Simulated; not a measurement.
This script for a table of relaxed lattice constants and trends of a series on the perovskite structure: K3CO, K3SiO, K3GeO, K3SnO, K3PbO with the program through its Python package holds a mistake.

The script, `series.py`:
```python
# -*- coding: utf-8 -*-
"""Element substitution on the perovskite prototype."""

import warnings

import dft as az
import numpy as np
from tabulate import tabulate

CUTOFF = 510
XC = "pbe"
K_SPACING = 0.33
FILLING = "fermi_dirac"
WIDTH_EV = 0.1
MIXING_BETA = 3.0
MAX_SCF = 95


def perovskite(a_site, b_site, x_site, a):
    return (
        az.Lattice.cubic(a)
        .space_group(221)
        .atom(a_site, [0, 0, 0])
        .atom(b_site, [0.5, 0.5, 0.5])
        .atom(x_site, [0.5, 0.5, 0])
    )


def solve(name, crystal, relax=True):
    calc = (
        crystal.calculation()
        .basis(CUTOFF)
        .functional(XC)
        .kpoints(spacing=K_SPACING)
        .occupations(FILLING, width=WIDTH_EV)
        .mixing("anderson", beta=MIXING_BETA, ndim=1)
        .scf(max_iterations=MAX_SCF)
        .stress()
        .band_table()
    )
    if relax:
        calc = calc.relax(force_tolerance=0.03, max_steps=30, cell=True)
    return calc.run()

def bulk_modulus(name, outcome, step=0.01):
    # B = -V dP/dV from the pressures of two uniformly scaled cells, atoms held at their fractions
    pressure = []
    for factor in (1 - step, 1.0, 1 + step):
        cell = az.Crystal(lattice=az.Lattice.of(outcome.lattice.cell_ang * factor ** (1 / 3)))
        for site in outcome.report["lattice"]["sites"]:
            cell = cell.atom(site["symbol"], site["position_frac"])
        pressure.append(np.trace(solve(name, cell, relax=False).report["stress_gpa"]) / 3)
    slope, bend = (pressure[0] - pressure[2]) / (2 * step), abs(pressure[0] + pressure[2] - 2 * pressure[1])
    # a jump of mesh or basis between the cells shows as a kink: no modulus then
    return float(slope) if bend < 12 * step**2 * abs(slope) + 0.15 and abs(pressure[1]) < 1.5 else float("nan")

def relaxed_twice(name, crystal):
    # the second pass draws mesh and plane waves anew for the relaxed cell
    first = solve(name, crystal)
    again = az.Crystal(lattice=az.Lattice.of(first.lattice.cell_ang))
    for site in first.report["lattice"]["sites"]:
        again = again.atom(site["symbol"], site["position_frac"])
    return solve(name, again)


def volume_per_atom(outcome):
    return abs(np.linalg.det(outcome.lattice.cell_ang)) / len(outcome.lattice.sites)

# rough a for each member; the cell is relaxed
warnings.simplefilter("ignore", az.DeckWarning)

phases = {}
phases["K3CO"] = perovskite("C", "O", "K", 5.23)
phases["K3SiO"] = perovskite("Si", "O", "K", 5.55)
phases["K3GeO"] = perovskite("Ge", "O", "K", 5.63)
phases["K3SnO"] = perovskite("Sn", "O", "K", 5.79)
phases["K3PbO"] = perovskite("Pb", "O", "K", 5.85)

done = {}
for name, crystal in phases.items():
    try:
        done[name] = relaxed_twice(name, crystal)
    except az.NonConvergedError as error:
        print(name, "did not converge:", str(error)[:120])

rows = [(name, float(np.linalg.norm(o.lattice.cell_ang[0])), volume_per_atom(o), bulk_modulus(name, o)) for name, o in done.items()]
print(tabulate(rows, headers=["compound", "a (A)", "V (A^3/atom)", "B (GPa)"], floatfmt=".4f", tablefmt="plain"))
```

Running `python series.py` prints:
```text
Traceback (most recent call last):
  File "series.py", line 82, in <module>
    done[name] = relaxed_twice(name, crystal)
                 ~~~~~~~~~~~~~^^^^^^^^^^^^^^^
  File "series.py", line 59, in relaxed_twice
    first = solve(name, crystal)
  File "series.py", line 43, in solve
    return calc.run()
           ~~~~~~~~^^
  ...
dft.RefusalError: invalid value for `scf.mixing.beta`: must be finite and in (0, 1]; got 3
```
(Library frames cut from the traceback.)

Why does it end like this?

The fault: the mixing step is too large. The correction:

```diff
--- before
+++ after
@@ -11,2 +11,3 @@
 XC = "pbe"
+MAX_SCF = 95
 K_SPACING = 0.33
@@ -14,4 +15,2 @@
 WIDTH_EV = 0.1
-MIXING_BETA = 3.0
-MAX_SCF = 95
 
@@ -33,6 +32,5 @@
         .functional(XC)
+        .scf(max_iterations=MAX_SCF)
         .kpoints(spacing=K_SPACING)
         .occupations(FILLING, width=WIDTH_EV)
-        .mixing("anderson", beta=MIXING_BETA, ndim=1)
-        .scf(max_iterations=MAX_SCF)
         .stress()
```

With that change:

Output of `python series.py`:
```text
compound      a (A)    V (A^3/atom)    B (GPa)
K3CO         5.1939         28.0232    18.5129
K3SiO        5.3598         30.7943    17.5877
K3GeO        5.3812         31.1648    17.0636
K3SnO        5.4668         32.6765    16.6420
K3PbO        5.4945         33.1756    15.9931
```

Notes:
- A cell here holds an odd number of electrons and is run without spin, so a magnetic state may lie lower.
- For the metals among these phases the mesh is modest: differences between phases can be off by up to 40 meV an atom.
- The bulk modulus is taken at fixed shape and positions, an upper value where these are free.
- Pressure is positive in compression.
- Spin-orbit coupling, which matters for elements this heavy, is left out.
- The cells are built on a prototype by substitution; a member may or may not take this structure in nature.
- The whole script took 6.8 min on 1 thread of AMD EPYC 7571, with other jobs on the host, peak memory 0.61 GiB.
